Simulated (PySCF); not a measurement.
# BrGeH4P: electronic excitations at several levels of theory

Aim: compute the electronic excitations of BrGeH4P (`[PH2][GeH2][Br]`) at several levels, and see how far they spread and what each costs.

The runs use PySCF 2.14.0, with density-fitted response routines of our own; the level of theory stands in each step. All values are computed, except where a source is named. Atoms are numbered from 0 throughout.

## (1) The starting structure

7 atoms, charge 0, multiplicity 1; geometry from: GFN2-xTB. The atoms were then displaced at random by about 0.01 Å, so the start is not that level's minimum.

Bonds of the start (Å): P0–Ge1 2.34, Ge1–Br2 2.30, P0–H3 1.37, P0–H4 1.38, Ge1–H5 1.53, Ge1–H6 1.53.

## (2) Relaxing the molecule at PBE0-D3(BJ)/def2-SVP

What the job is given:

```
{"job": {"xc": "PBE0", "basis": "def2-SVP", "d3": "d3bj", "grid": 1, "shake": 0.01, "kind": "geom"}, "charge": 0, "multiplicity": 1}
P      1.455930    -0.363590    -0.677570
Ge    -0.680670     0.289210     0.005480
Br    -2.216080    -1.311370    -0.604450
H      1.561440    -1.308980     0.305250
H      2.036930     0.619000     0.106650
H     -1.189820     1.555200    -0.683460
H     -0.933790     0.491420     1.498170
```

Launch:

```
$ OMP_NUM_THREADS=1 python probes_run.py task.json out
```

This one command runs all jobs of the session in turn.

What it wrote:

```text
step   0  E = -4993.58784695  max force = 0.029288
step   1  E = -4993.59160616  max force = 0.006100
step   2  E = -4993.59192653  max force = 0.001002
step   3  E = -4993.59193213  max force = 0.001342
step   4  E = -4993.59192135  max force = 0.001529
step   5  E = -4993.59193965  max force = 0.000717
step   6  E = -4993.59195141  max force = 0.000417
step   7  E = -4993.59196192  max force = 0.000328
optimisation converged
```

It took 38 s on 1 thread of Arm Neoverse V1, shared host; peak memory 0.43 GiB.

Step by step:

| step | energy from step 0 (eV) | largest force component (eV/Å) |
| --- | --- | --- |
| 0 | 0.0000 | 1.5061 |
| 1 | -0.1023 | 0.3137 |
| 2 | -0.1110 | 0.0515 |
| 3 | -0.1112 | 0.0690 |
| 4 | -0.1109 | 0.0786 |
| 5 | -0.1114 | 0.0369 |
| 6 | -0.1117 | 0.0214 |
| 7 | -0.1120 | 0.0169 |

Close pairs (by a distance rule), those that changed most:

| bond | before (Å) | after (Å) | change (Å) |
| --- | --- | --- | --- |
| P0–H3 | 1.368 | 1.429 | +0.061 |
| P0–H4 | 1.385 | 1.432 | +0.047 |
| P0–Ge1 | 2.336 | 2.317 | -0.019 |
| Ge1–Br2 | 2.300 | 2.314 | +0.013 |
| Ge1–H6 | 1.527 | 1.538 | +0.011 |
| Ge1–H5 | 1.529 | 1.537 | +0.009 |

The final coordinates are the input of the step that follows.

| at the end point | value |
| --- | --- |
| point group (found at 0.08 Å tolerance) | C1 |
| rotational constants (GHz, main isotopes) | 5.841, 1.377, 1.140 |
| dipole moment (D) | 2.29 |

## (3) Excited states and response: B3LYP/def2-SVPD

What the job is given:

```
{"job": {"kind": "uv", "xc": "B3LYP", "basis": "def2-SVPD", "ip": true}, "charge": 0, "multiplicity": 1}
P      0.936168    -0.441758    -1.450606
Ge    -1.185814     0.284318    -0.866888
Br    -2.678387    -1.308602    -1.633891
H      0.973469    -1.410220    -0.401152
H      1.559592     0.568031    -0.649402
H     -1.512774     1.599329    -1.593065
H     -1.438840     0.405531     0.645629
```

With the program's defaults for keys left out, this is: TDDFT B3LYP/def2-SVPD, vertical, gas phase, core orbitals frozen in the response.

What it wrote:

```text
coarse grid: 31048 points
cycle   1  E = -4994.3461323339  dE = -1.643e+00  |g| = 4.675e-01  |ddm| = 2.815e+00
cycle   2  E = -4994.3195414580  dE =  2.659e-02  |g| = 5.956e-01  |ddm| = 1.032e+00
cycle   3  E = -4994.3776648631  dE = -5.812e-02  |g| = 5.923e-02  |ddm| = 6.507e-01
cycle   4  E = -4994.3783240840  dE = -6.592e-04  |g| = 1.107e-02  |ddm| = 7.325e-02
cycle   5  E = -4994.3783572416  dE = -3.316e-05  |g| = 3.056e-03  |ddm| = 2.095e-02
cycle   6  E = -4994.3783605722  dE = -3.331e-06  |g| = 4.569e-04  |ddm| = 5.379e-03
final grid: 59528 points
cycle   7  E = -4994.3782662034  dE = -1.026e-08  |g| = 5.772e-04  |ddm| = 2.502e-03
cycle   8  E = -4994.3782661646  dE =  3.875e-08  |g| = 7.142e-04  |ddm| = 2.073e-03
cycle   9  E = -4994.3782663108  dE = -1.462e-07  |g| = 2.829e-05  |ddm| = 1.100e-03
cycle  10  E = -4994.3782663110  dE = -2.638e-10  |g| = 3.040e-06  |ddm| = 4.155e-05
converged SCF energy = -4994.3782663110

Static polarisability (au): isotropic 83.477, principal 68.645 79.563 102.224

Singlet excitations
state   eV       nm        f      main configurations
  1   5.4951    225.6   0.03090   H->L 0.92
  2   5.7601    215.2   0.01102   H-1->L 0.97
  3   6.0005    206.6   0.00114   H-2->L 0.95
  4   6.2807    197.4   0.04933   H->L+1 0.84
  5   6.5178    190.2   0.00276   H-1->L+1 0.97
  6   6.5625    188.9   0.05440   H->L+2 0.88
  7   6.7174    184.6   0.00339   H-2->L+1 0.71, H->L+3 0.23
  8   6.7979    182.4   0.11291   H->L+3 0.59, H-2->L+1 0.23
  9   7.0272    176.4   0.00978   H-1->L+2 0.95
 10   7.1740    172.8   0.01260   H-2->L+2 0.82, H-3->L 0.09

Triplet excitations (Tamm-Dancoff, eV): 4.9616 5.3437 5.4010 5.7101
Vertical ionisation energy (delta-SCF) = 9.7016 eV
```

Run time: 78 s. Hardware: 1 thread of Arm Neoverse V1, shared host; peak memory 0.64 GiB.

The orbitals next to the gap, with their largest atomic shares:

| orbital | eV | atoms |
| --- | --- | --- |
| HOMO−3 | -9.47 | Br2 36 %, P0 24 %, Ge1 23 % |
| HOMO−2 | -8.18 | Br2 53 %, P0 30 %, Ge1 6 % |
| HOMO−1 | -7.99 | Br2 80 %, Ge1 11 %, H5 5 % |
| HOMO | -7.61 | P0 43 %, Br2 28 %, Ge1 15 % |
| LUMO | -1.20 | Br2 32 %, Ge1 27 %, P0 17 % |
| LUMO+1 | -0.57 | Ge1 34 %, P0 26 %, Br2 14 % |
| LUMO+2 | -0.13 | P0 29 %, Ge1 28 %, H3 16 % |

With each of the 10 states as a Gaussian band of 0.4 eV half-width at 1/e, the curve within the window shown has maxima at 219 nm (ε 1,700), 185 nm (ε 7,500) L/(mol cm). Beyond the last state computed it falls off for lack of states. The curve at chosen wavelengths:

nm, ε (L/mol/cm) and a bar:
```
      166        684 ##
      169       1430 #####
      173       3046 ############
      176       4579 ##################
      180       6457 ##########################
      183       7297 ##############################
      187       7390 ##############################
      190       6822 ############################
      194       5622 #######################
      197       4636 ###################
      201       3442 ##############
      204       2730 ###########
      208       2088 ########
      211       1830 #######
      215       1704 ######
      218       1693 ######
      222       1678 ######
      225       1617 ######
      229       1443 #####
      232       1256 #####
      236        971 ###
      239        760 ###
      243        513 ##
      246        366 #
      250        220 
      253        144
```

Ground-state properties from the same run:

| property | computed |
| --- | --- |
| dipole moment (D) | 2.19 |
| polarisability (Å³) | 12.37 |
| HOMO–LUMO gap (eV) | 6.41 |
| −ε(HOMO) (eV) | 7.61 |

## (4) Excited states and response: PBE0/def2-SVPD

Settings changed since step 3:

```diff
@@ -1,2 +1,2 @@
-{"job": {"kind": "uv", "xc": "B3LYP", "basis": "def2-SVPD", "ip": true}, "charge": 0, "multiplicity": 1}
+{"job": {"kind": "uv", "xc": "PBE0", "basis": "def2-SVPD", "ip": true}, "charge": 0, "multiplicity": 1}
 P      0.936168    -0.441758    -1.450606
```

With the program's defaults for keys left out, this is: TDDFT PBE0/def2-SVPD, vertical, gas phase, core orbitals frozen in the response.

What it wrote:

```text
coarse grid: 31048 points
cycle   1  E = -4993.5667936236  dE = -1.658e+00  |g| = 4.181e-01  |ddm| = 2.829e+00
cycle   2  E = -4993.5503509892  dE =  1.644e-02  |g| = 5.139e-01  |ddm| = 9.227e-01
cycle   3  E = -4993.5944366123  dE = -4.409e-02  |g| = 4.372e-02  |ddm| = 5.484e-01
cycle   4  E = -4993.5947474519  dE = -3.108e-04  |g| = 8.648e-03  |ddm| = 5.207e-02
cycle   5  E = -4993.5947662799  dE = -1.883e-05  |g| = 2.603e-03  |ddm| = 1.736e-02
cycle   6  E = -4993.5947687552  dE = -2.475e-06  |g| = 3.189e-04  |ddm| = 4.488e-03
final grid: 59528 points
cycle   7  E = -4993.5946752239  dE = -3.089e-08  |g| = 3.539e-04  |ddm| = 1.812e-03
cycle   8  E = -4993.5946752183  dE =  5.598e-09  |g| = 4.011e-04  |ddm| = 1.186e-03
cycle   9  E = -4993.5946752656  dE = -4.734e-08  |g| = 2.381e-05  |ddm| = 6.138e-04
cycle  10  E = -4993.5946752657  dE = -9.277e-11  |g| = 6.169e-06  |ddm| = 3.159e-05
converged SCF energy = -4993.5946752657

Static polarisability (au): isotropic 82.504, principal 67.973 78.674 100.866

Singlet excitations
state   eV       nm        f      main configurations
  1   5.6761    218.4   0.02689   H->L 0.91
  2   5.9537    208.2   0.01141   H-1->L 0.95
  3   6.2018    199.9   0.00228   H-2->L 0.91
  4   6.4814    191.3   0.07418   H->L+1 0.79
  5   6.7502    183.7   0.03924   H->L+2 0.83
  6   6.7707    183.1   0.00235   H-1->L+1 0.92
  7   6.9182    179.2   0.01019   H-2->L+1 0.49, H->L+3 0.35, H->L+2 0.08
  8   6.9674    177.9   0.11349   H-2->L+1 0.44, H->L+3 0.40
  9   7.3071    169.7   0.01136   H-1->L+2 0.93
 10   7.4263    167.0   0.00910   H-2->L+2 0.71, H-3->L 0.13, H->L+4 0.10

Triplet excitations (Tamm-Dancoff, eV): 5.0710 5.4745 5.5091 5.7470
Vertical ionisation energy (delta-SCF) = 9.7494 eV
```

Run time: 80 s. Hardware: 1 thread of Arm Neoverse V1, shared host; peak memory 0.64 GiB.

This run: HOMO -7.84 eV, LUMO -0.94 eV; lowest singlet 5.68 eV.

## (5) Ultraviolet spectrum: BHandHLYP/def2-SVPD

Settings changed since step 4:

```diff
@@ -1,2 +1,2 @@
-{"job": {"kind": "uv", "xc": "PBE0", "basis": "def2-SVPD", "ip": true}, "charge": 0, "multiplicity": 1}
+{"job": {"kind": "uv", "xc": "BHandHLYP", "basis": "def2-SVPD", "ip": true}, "charge": 0, "multiplicity": 1}
 P      0.936168    -0.441758    -1.450606
```

With the program's defaults for keys left out, this is: TDDFT BHandHLYP/def2-SVPD, vertical, gas phase, core orbitals frozen in the response.

What it wrote:

```text
coarse grid: 31048 points
cycle   1  E = -4994.2175506078  dE = -1.693e+00  |g| = 3.664e-01  |ddm| = 2.737e+00
cycle   2  E = -4994.2233717233  dE = -5.821e-03  |g| = 3.756e-01  |ddm| = 8.207e-01
cycle   3  E = -4994.2488776548  dE = -2.551e-02  |g| = 2.498e-02  |ddm| = 4.032e-01
cycle   4  E = -4994.2490063000  dE = -1.286e-04  |g| = 7.155e-03  |ddm| = 4.465e-02
cycle   5  E = -4994.2490224306  dE = -1.613e-05  |g| = 1.038e-03  |ddm| = 1.584e-02
cycle   6  E = -4994.2490229169  dE = -4.863e-07  |g| = 4.042e-04  |ddm| = 2.563e-03
final grid: 59528 points
cycle   7  E = -4994.2489618538  dE = -5.460e-08  |g| = 3.325e-04  |ddm| = 1.617e-03
cycle   8  E = -4994.2489618667  dE = -1.284e-08  |g| = 2.753e-04  |ddm| = 8.505e-04
cycle   9  E = -4994.2489618840  dE = -1.729e-08  |g| = 1.604e-05  |ddm| = 3.816e-04
cycle  10  E = -4994.2489618841  dE = -8.913e-11  |g| = 7.780e-06  |ddm| = 3.209e-05
converged SCF energy = -4994.2489618841

Static polarisability (au): isotropic 80.758, principal 66.744 77.133 98.397

Singlet excitations
state   eV       nm        f      main configurations
  1   6.0712    204.2   0.03800   H->L 0.78, H->L+1 0.09
  2   6.3479    195.3   0.01266   H-1->L 0.82, H-1->L+1 0.10
  3   6.6165    187.4   0.04207   H-2->L 0.58, H->L+1 0.18, H->L 0.14
  4   6.8208    181.8   0.08012   H->L+1 0.34, H->L+3 0.27, H-2->L 0.12
  5   7.0342    176.3   0.04349   H->L+2 0.67, H->L+1 0.15
  6   7.2109    171.9   0.12979   H->L+3 0.53, H->L+1 0.14, H->L+2 0.13
  7   7.4087    167.3   0.00079   H-1->L+1 0.69, H-2->L+1 0.16
  8   7.5182    164.9   0.01201   H-2->L+1 0.66, H-1->L+1 0.17
  9   7.8639    157.7   0.01534   H-1->L+2 0.51, H-2->L+2 0.19, H-3->L 0.17
 10   7.9350    156.2   0.00023   H-1->L+2 0.30, H-2->L+2 0.28, H->L+4 0.19

Triplet excitations (Tamm-Dancoff, eV): 5.2947 5.7655 5.8695 5.8974
Vertical ionisation energy (delta-SCF) = 9.8666 eV
```

It took 72 s on 1 thread of Arm Neoverse V1, shared host; peak memory 0.64 GiB.

In short: HOMO -8.81 eV, LUMO -0.10 eV; lowest singlet 6.07 eV.

## (6) Excited states and response: CAM-B3LYP/def2-SVPD

Settings changed since step 5:

```diff
@@ -1,2 +1,2 @@
-{"job": {"kind": "uv", "xc": "BHandHLYP", "basis": "def2-SVPD", "ip": true}, "charge": 0, "multiplicity": 1}
+{"job": {"kind": "uv", "xc": "CAM-B3LYP", "basis": "def2-SVPD", "ip": true}, "charge": 0, "multiplicity": 1}
 P      0.936168    -0.441758    -1.450606
```

With the program's defaults for keys left out, this is: TDDFT CAM-B3LYP/def2-SVPD, vertical, gas phase, core orbitals frozen in the response.

What it wrote:

```text
coarse grid: 31048 points
cycle   1  E = -4994.4887150977  dE = -1.689e+00  |g| = 4.684e-01  |ddm| = 2.754e+00
cycle   2  E = -4994.4912925086  dE = -2.577e-03  |g| = 5.017e-01  |ddm| = 9.364e-01
cycle   3  E = -4994.5290767222  dE = -3.778e-02  |g| = 3.487e-02  |ddm| = 4.725e-01
cycle   4  E = -4994.5292425250  dE = -1.658e-04  |g| = 7.454e-03  |ddm| = 4.003e-02
cycle   5  E = -4994.5292638034  dE = -2.128e-05  |g| = 1.562e-03  |ddm| = 1.928e-02
cycle   6  E = -4994.5292647833  dE = -9.799e-07  |g| = 5.795e-04  |ddm| = 3.753e-03
final grid: 59528 points
cycle   7  E = -4994.5291593769  dE = -1.093e-07  |g| = 5.284e-04  |ddm| = 1.938e-03
cycle   8  E = -4994.5291593989  dE = -2.199e-08  |g| = 4.776e-04  |ddm| = 1.243e-03
cycle   9  E = -4994.5291594317  dE = -3.285e-08  |g| = 2.223e-05  |ddm| = 5.299e-04
cycle  10  E = -4994.5291594321  dE = -3.456e-10  |g| = 9.492e-06  |ddm| = 6.201e-05
converged SCF energy = -4994.5291594321

Static polarisability (au): isotropic 82.112, principal 67.822 78.392 100.124

Singlet excitations
state   eV       nm        f      main configurations
  1   5.8654    211.4   0.03568   H->L 0.79, H->L+1 0.09
  2   6.1007    203.2   0.01257   H-1->L 0.84, H-1->L+1 0.10
  3   6.4164    193.2   0.02536   H-2->L 0.69, H->L 0.12, H->L+1 0.10
  4   6.6715    185.8   0.08257   H->L+1 0.48, H->L+3 0.20
  5   6.8654    180.6   0.04701   H->L+2 0.68, H->L+1 0.12
  6   7.0607    175.6   0.09067   H->L+3 0.55, H->L+1 0.10, H->L+2 0.10
  7   7.1496    173.4   0.00468   H-1->L+1 0.72, H-2->L+1 0.09
  8   7.2763    170.4   0.01725   H-2->L+1 0.73, H-1->L+1 0.09
  9   7.6332    162.4   0.01194   H-1->L+2 0.52, H-3->L 0.18, H-2->L+2 0.16
 10   7.7107    160.8   0.00061   H-2->L+2 0.32, H-1->L+2 0.28, H->L+4 0.15

Triplet excitations (Tamm-Dancoff, eV): 5.1941 5.6058 5.6468 5.8443
Vertical ionisation energy (delta-SCF) = 9.9282 eV
Vertical electron affinity (delta-SCF) = -0.6368 eV
```

Run time: 1.7 min. Hardware: 1 thread of Arm Neoverse V1, shared host; peak memory 0.67 GiB.

This run: HOMO -9.08 eV, LUMO -0.02 eV; lowest singlet 5.87 eV.

## (7) Excited states and response: wB97X-D/def2-SVPD

Settings changed since step 6:

```diff
@@ -1,2 +1,2 @@
-{"job": {"kind": "uv", "xc": "CAM-B3LYP", "basis": "def2-SVPD", "ip": true}, "charge": 0, "multiplicity": 1}
+{"job": {"kind": "uv", "xc": "wB97X-D", "basis": "def2-SVPD", "ip": true}, "charge": 0, "multiplicity": 1}
 P      0.936168    -0.441758    -1.450606
```

Method: TDDFT wB97X-D/def2-SVPD, vertical, gas phase, core orbitals frozen in the response.

What it wrote:

```text
coarse grid: 31048 points
cycle   1  E = -4994.3610092760  dE = -1.720e+00  |g| = 4.455e-01  |ddm| = 2.770e+00
cycle   2  E = -4994.3736693589  dE = -1.266e-02  |g| = 4.500e-01  |ddm| = 9.384e-01
cycle   3  E = -4994.4043878312  dE = -3.072e-02  |g| = 3.250e-02  |ddm| = 4.236e-01
cycle   4  E = -4994.4046278380  dE = -2.400e-04  |g| = 8.078e-03  |ddm| = 5.942e-02
cycle   5  E = -4994.4046672767  dE = -3.944e-05  |g| = 2.011e-03  |ddm| = 2.756e-02
cycle   6  E = -4994.4046696472  dE = -2.371e-06  |g| = 6.525e-04  |ddm| = 5.527e-03
final grid: 59528 points
cycle   7  E = -4994.4042430711  dE = -9.389e-07  |g| = 4.461e-04  |ddm| = 7.598e-03
cycle   8  E = -4994.4042431260  dE = -5.500e-08  |g| = 2.977e-04  |ddm| = 1.456e-03
cycle   9  E = -4994.4042431501  dE = -2.404e-08  |g| = 7.421e-05  |ddm| = 4.632e-04
cycle  10  E = -4994.4042431516  dE = -1.490e-09  |g| = 3.070e-05  |ddm| = 1.421e-04
cycle  11  E = -4994.4042431519  dE = -3.502e-10  |g| = 4.396e-06  |ddm| = 7.790e-05
converged SCF energy = -4994.4042431519

Static polarisability (au): isotropic 81.898, principal 67.713 78.194 99.788

Singlet excitations
state   eV       nm        f      main configurations
  1   5.9679    207.8   0.03549   H->L 0.79, H->L+1 0.10
  2   6.2086    199.7   0.01291   H-1->L 0.84, H-1->L+1 0.09
  3   6.5176    190.2   0.02414   H-2->L 0.70, H->L 0.11, H->L+1 0.09
  4   6.7381    184.0   0.09644   H->L+1 0.45, H->L+3 0.24
  5   7.0394    176.1   0.02399   H->L+2 0.59, H->L+1 0.16, H->L+3 0.09
  6   7.1660    173.0   0.12348   H->L+3 0.48, H->L+2 0.14, H->L+1 0.08
  7   7.2764    170.4   0.01002   H-1->L+1 0.63, H-2->L+1 0.14
  8   7.3928    167.7   0.01171   H-2->L+1 0.67, H-1->L+1 0.16
  9   7.7946    159.1   0.00882   H-3->L 0.33, H-1->L+2 0.29, H-2->L+2 0.18
 10   7.8692    157.6   0.00485   H-1->L+2 0.45, H->L+4 0.19, H-2->L+2 0.12

Triplet excitations (Tamm-Dancoff, eV): 5.3478 5.7339 5.7744 5.9869
Vertical ionisation energy (delta-SCF) = 9.9301 eV
```

Wall time 81 s (1 thread of Arm Neoverse V1, shared host); peak memory 0.66 GiB.

In short: HOMO -9.64 eV, LUMO 0.72 eV; lowest singlet 5.97 eV.

## (8) TDDFT and polarisability: LC-wPBE/def2-SVPD

Settings changed since step 7:

```diff
@@ -1,2 +1,2 @@
-{"job": {"kind": "uv", "xc": "wB97X-D", "basis": "def2-SVPD", "ip": true}, "charge": 0, "multiplicity": 1}
+{"job": {"kind": "uv", "xc": "LC-wPBE", "basis": "def2-SVPD", "ip": true}, "charge": 0, "multiplicity": 1}
 P      0.936168    -0.441758    -1.450606
```

Method: TDDFT LC-wPBE/def2-SVPD, vertical, gas phase, core orbitals frozen in the response.

What it wrote:

```text
coarse grid: 31048 points
cycle   1  E = -4993.4987582695  dE = -1.736e+00  |g| = 5.177e-01  |ddm| = 2.795e+00
cycle   2  E = -4993.5227813491  dE = -2.402e-02  |g| = 4.803e-01  |ddm| = 8.823e-01
cycle   3  E = -4993.5516086350  dE = -2.883e-02  |g| = 4.152e-02  |ddm| = 3.847e-01
cycle   4  E = -4993.5520537251  dE = -4.451e-04  |g| = 1.135e-02  |ddm| = 7.464e-02
cycle   5  E = -4993.5521419770  dE = -8.825e-05  |g| = 2.438e-03  |ddm| = 4.074e-02
cycle   6  E = -4993.5521467761  dE = -4.799e-06  |g| = 7.647e-04  |ddm| = 8.101e-03
final grid: 59528 points
cycle   7  E = -4993.5520321762  dE = -7.531e-07  |g| = 3.737e-04  |ddm| = 2.172e-03
cycle   8  E = -4993.5520320772  dE =  9.896e-08  |g| = 2.043e-04  |ddm| = 1.017e-03
cycle   9  E = -4993.5520322834  dE = -2.062e-07  |g| = 9.086e-05  |ddm| = 3.261e-04
cycle  10  E = -4993.5520322891  dE = -5.673e-09  |g| = 4.365e-05  |ddm| = 2.505e-04
cycle  11  E = -4993.5520322893  dE = -2.046e-10  |g| = 4.213e-06  |ddm| = 9.693e-05
converged SCF energy = -4993.5520322893

Static polarisability (au): isotropic 80.005, principal 66.326 76.454 97.235

Singlet excitations
state   eV       nm        f      main configurations
  1   6.2754    197.6   0.03432   H->L 0.63, H->L+1 0.13
  2   6.4865    191.1   0.01215   H-1->L 0.70, H-1->L+1 0.15
  3   6.8307    181.5   0.07020   H-2->L 0.47, H->L 0.17, H->L+1 0.13
  4   6.9616    178.1   0.07889   H->L+3 0.29, H->L+1 0.17, H->L+5 0.12
  5   7.4552    166.3   0.04271   H->L+2 0.48, H->L+1 0.20
  6   7.5190    164.9   0.11555   H->L+3 0.36, H->L+2 0.14, H->L+1 0.12
  7   7.7685    159.6   0.01564   H-1->L+1 0.33, H-2->L+1 0.27
  8   7.9526    155.9   0.00311   H-1->L+1 0.37, H-2->L+1 0.31
  9   8.2214    150.8   0.02748   H-3->L 0.38, H-1->L+2 0.14, H-2->L+2 0.10
 10   8.3339    148.8   0.00983   H-1->L+2 0.33, H->L+7 0.22, H->L+4 0.14

Triplet excitations (Tamm-Dancoff, eV): 5.3742 5.8122 5.9169 5.9703
Vertical ionisation energy (delta-SCF) = 10.0871 eV
```

Wall time 1.7 min (1 thread of Arm Neoverse V1, shared host); peak memory 0.56 GiB.

This run: HOMO -10.41 eV, LUMO 1.08 eV; lowest singlet 6.28 eV.

## (9) Ultraviolet spectrum: PBE0/6-31G*

Settings changed since step 8:

```diff
@@ -1,2 +1,2 @@
-{"job": {"kind": "uv", "xc": "LC-wPBE", "basis": "def2-SVPD", "ip": true}, "charge": 0, "multiplicity": 1}
+{"job": {"kind": "uv", "xc": "PBE0", "basis": "6-31G*"}, "charge": 0, "multiplicity": 1}
 P      0.936168    -0.441758    -1.450606
```

Level: TDDFT PBE0/6-31G*, vertical, gas phase, core orbitals frozen in the response.

What it wrote:

```text
coarse grid: 31048 points
cycle   1  E = -4993.6203573806  dE = -1.613e+00  |g| = 4.138e-01  |ddm| = 2.469e+00
cycle   2  E = -4993.6048778509  dE =  1.548e-02  |g| = 5.180e-01  |ddm| = 9.518e-01
cycle   3  E = -4993.6506376210  dE = -4.576e-02  |g| = 3.611e-02  |ddm| = 5.436e-01
cycle   4  E = -4993.6508080944  dE = -1.705e-04  |g| = 6.189e-03  |ddm| = 3.503e-02
cycle   5  E = -4993.6508170530  dE = -8.959e-06  |g| = 2.396e-03  |ddm| = 1.231e-02
final grid: 59528 points
cycle   6  E = -4993.6506646595  dE =  4.052e-07  |g| = 2.782e-03  |ddm| = 7.978e-03
cycle   7  E = -4993.6506637176  dE =  9.420e-07  |g| = 3.524e-03  |ddm| = 9.043e-03
cycle   8  E = -4993.6506672312  dE = -3.514e-06  |g| = 3.426e-04  |ddm| = 4.702e-03
cycle   9  E = -4993.6506672493  dE = -1.810e-08  |g| = 2.937e-05  |ddm| = 2.907e-04
cycle  10  E = -4993.6506672495  dE = -2.010e-10  |g| = 3.114e-06  |ddm| = 3.246e-05
converged SCF energy = -4993.6506672495

Static polarisability (au): isotropic 66.110, principal 50.715 63.638 83.978

Singlet excitations
state   eV       nm        f      main configurations
  1   5.7816    214.4   0.02059   H->L 0.93
  2   6.0316    205.6   0.01087   H-1->L 0.98
  3   6.3456    195.4   0.00146   H-2->L 0.94
  4   6.7692    183.2   0.18643   H->L+1 0.77, H->L+2 0.11
  5   6.9382    178.7   0.00148   H-1->L+1 0.96
  6   7.0991    174.6   0.01225   H-2->L+1 0.78, H->L+2 0.19
  7   7.1810    172.7   0.09319   H->L+2 0.64, H-2->L+1 0.18
  8   7.5975    163.2   0.02034   H->L+3 0.94
  9   7.7952    159.1   0.01962   H-1->L+2 0.87, H-3->L 0.08
 10   7.8524    157.9   0.07469   H-3->L 0.56, H-4->L 0.12, H-1->L+2 0.11

Triplet excitations (Tamm-Dancoff, eV): 5.1943 5.5447 5.5634 5.8498
```

It took 6.9 s on 1 thread of Arm Neoverse V1, shared host; peak memory 0.44 GiB.

Key values: HOMO -7.76 eV, LUMO -0.70 eV; lowest singlet 5.78 eV.

(Part 1 of 2 ends here.)
